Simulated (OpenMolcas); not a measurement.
# A workflow on GaH2OF (SMILES [OH][GaH][F]), part 2 of 3

OpenMolcas 26.06. The steps go on from the part before.

## Step 5: An energy scan at SC-NEVPT2(2,2)/ANO-R1 (sfX2C, RICD fitting, pt2 variant SC-NEVPT2) (run 4)

Input file step4.inp:

```
* FGaH2O NEVPT2
>>> COPY $CurrDir/step2.RasOrb $Project.RasOrb
>>> ForEach K in (1, 2, 3, 4, 5, 6, 7, 8, 9)
&GATEWAY
Coord
$CurrDir/point$K.xyz
Basis
ANO-R1
Group
NoSym
RICD
&SEWARD
&RASSCF
FileOrb
$Project.RasOrb
Spin
1
Nactel
2 0 0
Inactive
24
Ras2
2
OrbListing
Nothing
&CASPT2
SC-NEVPT2
Frozen
11
>>> EndDo
```

Launch:

```bash
$ export MOLCAS_MEM=1860
$ pymolcas step4.inp > step4.log
```

The program printed:

```text
--- Start Module: gateway ---

                                              &GATEWAY

                       available to each process: 1.9 GB of memory, 1 thread

++    Symmetry information:
      ---------------------

                    Character Table for C1

                             E
                    a        1  x, y, xy, Rz, z, xz, Ry, yz, Rx, I
--

++    Basis set information:
      ----------------------

      Basis set label: O.ANO-R...3S2P1D.

      Electronic valence basis set:
      ------------------
      Associated Effective Charge   8.000000 au
      Associated Actual Charge      8.000000 au
      Nuclear Model: Finite nucleus - Gaussian distribution
        Gaussian exponent, Xi/bohr**(-2):  5.86314E+08

      Shell  nPrim  nBasis  Cartesian Spherical Contaminant
         s      13       3        X
         p       8       2        X
         d       4       1                 X

      Basis set label: GA.ANO-R...5S4P3D1F.

      Electronic valence basis set:
      ------------------
      Associated Effective Charge  31.000000 au
      Associated Actual Charge     31.000000 au
      Nuclear Model: Finite nucleus - Gaussian distribution
        Gaussian exponent, Xi/bohr**(-2):  2.62670E+08

      Shell  nPrim  nBasis  Cartesian Spherical Contaminant
         s      20       5        X
         p      15       4        X
         d       9       3                 X
         f       6       1                 X

      Basis set label: F.ANO-R...3S2P1D.

      Electronic valence basis set:
      ------------------
      Associated Effective Charge   9.000000 au
      Associated Actual Charge      9.000000 au
      Nuclear Model: Finite nucleus - Gaussian distribution
        Gaussian exponent, Xi/bohr**(-2):  5.35469E+08

      Shell  nPrim  nBasis  Cartesian Spherical Contaminant
         s      13       3        X
         p       8       2        X
         d       4       1                 X

      Basis set label: H.ANO-R...2S1P.

      Electronic valence basis set:
      ------------------
      Associated Effective Charge   1.000000 au
      Associated Actual Charge      1.000000 au
      Nuclear Model: Finite nucleus - Gaussian distribution
        Gaussian exponent, Xi/bohr**(-2):  2.12482E+09

      Shell  nPrim  nBasis  Cartesian Spherical Contaminant
         s       7       2        X
         p       4       1        X
--

++    Molecular structure info:
      -------------------------

                    ************************************************
                    **** Cartesian Coordinates / bohr, angstrom ****
                    ************************************************

     Center  Label                x              y              z                     x              y              z
        1      O1              -2.125855      -0.830246      -0.705348             -1.124954      -0.439347      -0.373254
        2      GA2              0.735379       0.812304      -0.139564              0.389146       0.429853      -0.073854
        3      F3               0.828267       3.359555      -1.665227              0.438300       1.777800      -0.881200
        4      H4              -2.277411      -2.402498       0.184713             -1.205154      -1.271347       0.097746
        5      H5               2.975272       0.050556       1.571205              1.574446       0.026753       0.831446

                    ***************************************
                    *    InterNuclear Distances / bohr    *
                    ***************************************

               1 O1            2 GA2           3 F3            4 H4            5 H5
    1 O1       0.000000
    2 GA2      3.347349        0.000000
    3 F3       5.215614        2.970650        0.000000
    4 H4       1.813051        4.417806        6.802115        0.000000
    5 H5       5.655086        2.919608        5.102313        5.960747        0.000000

                    *******************************************
                    *    InterNuclear Distances / angstrom    *
                    *******************************************

               1 O1            2 GA2           3 F3            4 H4            5 H5
    1 O1       0.000000
    2 GA2      1.771341        0.000000
    3 F3       2.759984        1.572000        0.000000
    4 H4       0.959425        2.337802        3.599524        0.000000
    5 H5       2.992543        1.544990        2.700028        3.154292        0.000000

                    **************************************
                    *    Valence Bond Angles / degree    *
                    **************************************
                          Atom centers                 Phi
                      3 F3       2 GA2      5 H5       120.04
--

            Nuclear Potential Energy            208.52884480 au

--- Stop Module: gateway /rc=_RC_ALL_IS_WELL_ ---
--- Module gateway spent 2 seconds ---

--- Start Module: seward ---

                                              &SEWARD

                       available to each process: 1.9 GB of memory, 1 thread

[... 116 lines left out ...]
                                         RASSCF iterations: Energy and convergence statistics
[... 23 lines left out ...]
      conf/sym  11     Coeff  Weight
[... 24 lines left out ...]
      Final state energy(ies):
[... 94 lines left out ...]
      Spin density orbitals for root   1 are written to the SPDORB.1 file
[... 93 lines left out ...]
      Reference energy:       -2117.9712053815
[... 16 lines left out ...]
      Total energy:           -2118.7962526654
[... 275 lines left out ...]
      Convergence after 17 iterations
[... 16 lines left out ...]
      Natural orbitals and occupation numbers for root  1
[... 23 lines left out ...]
::    RASSCF root number  1 Total energy:  -2117.98920174
[... 105 lines left out ...]
 ###    WARNING: User changed nr of frozen orbitals.                         ###
[... 84 lines left out ...]
      Total energy:           -2118.8114094503
[... 15 lines left out ...]
      Reference weight:           0.86339
[... 281 lines left out ...]
      Note: transformation to natural orbitals
[... 12 lines left out ...]
      *                                                    Final results                                                     *
[... 20 lines left out ...]
      Von Neumann Entropy (Root   1) =  0.10022
[... 149 lines left out ...]
      Imaginary shift                            0.00
[... 40 lines left out ...]
      Reference weight:           0.86201
[... 27 lines left out ...]
::    SC-NEVPT2 Root  1     Total energy:  -2118.79401254
[... 270 lines left out ...]
      printout of CI-coefficients larger than  0.05 for root  1
[... 12 lines left out ...]
++    Final optimization conditions:
[... 46 lines left out ...]
      Dipole Moment (debye):
[... 138 lines left out ...]
 Compute H0 matrices for state    1
[... 29 lines left out ...]
  FINAL SC-NEVPT2 RESULT:
[... 200 lines left out ...]
      Nuclear repulsion energy =  169.08579894
[... 91 lines left out ...]
      energy=   -2117.885101
[... 15 lines left out ...]
      RASSCF energy for state  1                  -2117.88510144
[... 103 lines left out ...]
      Natural orbitals for root   1 are written to the RASORB.1 file
[... 92 lines left out ...]
  FINAL PC-NEVPT2 RESULT:
[... 15 lines left out ...]
      Reference energy:       -2117.8851014410
[... 267 lines left out ...]
                                         RASSCF iterations: Energy and convergence statistics
[... 23 lines left out ...]
      conf/sym  11     Coeff  Weight
[... 24 lines left out ...]
      Final state energy(ies):
[... 95 lines left out ...]
      Spin density orbitals for root   1 are written to the SPDORB.1 file
[... 93 lines left out ...]
      Reference energy:       -2117.8454947537
[... 16 lines left out ...]
      Total energy:           -2118.6375332232
[... 275 lines left out ...]
      Convergence after 13 iterations
[... 16 lines left out ...]
      Natural orbitals and occupation numbers for root  1
[... 23 lines left out ...]
::    RASSCF root number  1 Total energy:  -2117.82814918
[... 104 lines left out ...]
 ###    WARNING: User changed nr of frozen orbitals.                         ###
[... 84 lines left out ...]
      Total energy:           -2118.6109072120
[... 15 lines left out ...]
      Reference weight:           0.86855
[... 281 lines left out ...]
      Note: transformation to natural orbitals
[... 12 lines left out ...]
      *                                                    Final results                                                     *
[... 20 lines left out ...]
      Von Neumann Entropy (Root   1) =  0.98350
[... 149 lines left out ...]
      Imaginary shift                            0.00
[... 40 lines left out ...]
      Reference weight:           0.86928
[... 27 lines left out ...]
::    SC-NEVPT2 Root  1     Total energy:  -2118.60279120
[... 270 lines left out ...]
      printout of CI-coefficients larger than  0.05 for root  1
[... 12 lines left out ...]
++    Final optimization conditions:
[... 46 lines left out ...]
      Dipole Moment (debye):
[... 11 lines left out ...]
      LoProp population analysis for root number:  1
      -----------------------------------------------

++    LoProp analysis:
      ----------------

++    Static properties:
      ------------------

      LoProp Charges per center

                   O1       GA2      F3       H4       H5
      Nuclear      8.0000  31.0000   9.0000   1.0000   1.0000
      Electronic  -8.7693 -30.4819  -9.0004  -0.5954  -1.1531

      Total       -0.7693   0.5181  -0.0004   0.4046  -0.1531
--

      Natural Bond Order analysis for root number:  1

++    Natural Bond Order analysis
      ---------------------------
      Based on LoProp computed density
      -------------------------------------------------------------------------------------
      Atom A       Atom B       Bond Order
      -------------------------------------------------------------------------------------
      NBO located      0.999 non-bonded electrons on atom O1
      NBO located      1.008 non-bonded electrons on atom GA2
      NBO located      1.006 non-bonded electrons on atom GA2
      NBO located      0.996 non-bonded electrons on atom GA2
      NBO located      0.997 non-bonded electrons on atom GA2
      NBO located      1.001 non-bonded electrons on atom GA2
      NBO located      0.999 non-bonded electrons on atom GA2
      NBO located      0.999 non-bonded electrons on atom GA2
      NBO located      1.000 non-bonded electrons on atom GA2
      NBO located      1.000 non-bonded electrons on atom GA2
      NBO located      1.000 non-bonded electrons on atom GA2
      NBO located      1.000 non-bonded electrons on atom GA2
      NBO located      1.000 non-bonded electrons on atom GA2
      NBO located      1.000 non-bonded electrons on atom GA2
      NBO located      1.000 non-bonded electrons on atom GA2
      NBO located      1.000 non-bonded electrons on atom F3
      NBO located      1.013 non-bonded electrons on atom F3
      NBO located      1.001 non-bonded electrons on atom F3
      The remaining    7.966 electrons are to be considered as diffuse
--

--

      Average orbitals are written to the RASORB file
      Natural orbitals for root   1 are written to the RASORB.1 file
      Spin density orbitals for root   1 are written to the SPDORB.1 file

--- Stop Module: rasscf /rc=_RC_ALL_IS_WELL_ ---
--- Module rasscf spent 1 second ---

--- Start Module: caspt2 ---

                                              &CASPT2

                       available to each process: 1.9 GB of memory, 1 thread

 ###############################################################################
 ###    WARNING: User changed nr of frozen orbitals.                         ###
 ###############################################################################

++    Wave function specifications:
      -----------------------------

      Number of closed shell electrons          26
      Number of electrons in active shells       2
      Max number of holes in RAS1 space          0
      Max number of electrons in RAS3 space      0
      Number of inactive orbitals               13
      Number of active orbitals                  2
      Number of secondary orbitals              51
      Spin quantum number                      0.0
      State symmetry                             1
      Number of CSFs                             3
      Number of CASSCF root(s) available         1
      NEVPT2 state passed to geometry opt.       1
      A file JOBMIX will be created
      This is a CASSCF or RASSCF reference function
--

++    Orbital specifications:
      -----------------------

      Symmetry species                           1
                                                 a
      Frozen orbitals                           11
      Inactive orbitals                         13
      Active orbitals                            2
      Secondary orbitals                        51
      Deleted orbitals                           0
      Number of basis functions                 77
--

++    NEVPT2 specifications:
      ----------------------

      Type of calculation                        SS-NEVPT2
      Internal contraction for energies          partially and strongly contracted
                                                 (PC-NEVPT2 and SC-NEVPT2)
      Denominator threshold for SC-NEVPT2        1.00E-09
      Fock operator                              state-specific
      0th-order Hamiltonian                      DYALL
      IPEA shift                                 0.00
      Real shift                                 0.00
      Imaginary shift                            0.00
      The input orbitals will be transformed to quasi-canonical
--

--------------------------------------------------------------------------------
 Estimated memory requirements:
  POLY3 :                   250070
  RHS:                      508756
  SIGMA :                   491332
  PRPCTL:                        0
 Available workspace:    232487196

++ NEVPT2 computation for group   1

********************************************************************************
 Multi-State initialization phase begins for group   1
--------------------------------------------------------------------------------
********************************************************************************
 Compute H0 matrices for state    1
--------------------------------------------------------------------------------
--------------------------------------------------------------------------------
 H0 matrices have been computed.

********************************************************************************
  NEVPT2 EQUATION SOLUTION
--------------------------------------------------------------------------------

  Total nr of NEVPT2 parameters:
   Before reduction:      316400
   After  reduction:      309177

 Variance of |WF0>:       6.0195695272
-----------------------------------------------------------------------------------------------------------------------------

  FINAL PC-NEVPT2 RESULT:

      Reference energy:       -2117.8220249408
      E2 (Non-variational):      -0.7789104028
      E2 (Variational):          -0.7789104028
      Total energy:           -2118.6009353435
      Residual norm:              0.0000000000
      Reference weight:           0.86944

      Contributions to the PC-NEVPT2 correlation energy
      Active & Virtual Only:         -0.0000079490
      One Inactive Excited:          -0.0681531862
      Two Inactive Excited:          -0.7107492676

  FINAL SC-NEVPT2 RESULT:

      Reference energy:       -2117.8220249408
      E2 (Non-variational):      -0.7789065551
      E2 (Variational):          -0.7789065551
      Total energy:           -2118.6009314958
      Residual norm:              0.0000000000
      Reference weight:           0.86944

      Contributions to the SC-NEVPT2 correlation energy
      Active & Virtual only:         -0.0000079628
      One Inactive Excited:          -0.0681493523
      Two Inactive Excited:          -0.7107492399

   (Skip denominator check etc. with SC-NEVPT2 wavefunction)

   (Skipping property calculation,
    use PROP keyword to activate)
--

  Total SC-NEVPT2 energies:
::    SC-NEVPT2 Root  1     Total energy:  -2118.60093150

  A NEW JOBIPH FILE NAMED 'JOBMIX' IS PREPARED.
********************************************************************************
--- Stop Module: caspt2 /rc=_RC_ALL_IS_WELL_ ---

>>> END FOREACH

.##################.
.# Happy landing! #.
.##################.

    Timing: Wall=56.07 User=50.49 System=5.49
```

Wall time 56 s (1 thread of Intel Xeon 6975P-C (Granite Rapids), shared host); peak memory 0.16 GiB.

The scan, from its lowest point:

```tsv
F3–Ga2 (Å)	energy (kJ/mol)
1.572	39.4
1.746	0.0
1.921	45.3
2.183	161.3
2.532	315.9
2.969	456.1
3.492	526.3
4.191	547.4
5.239	552.2
```

(Part 2 of 3 ends here.)
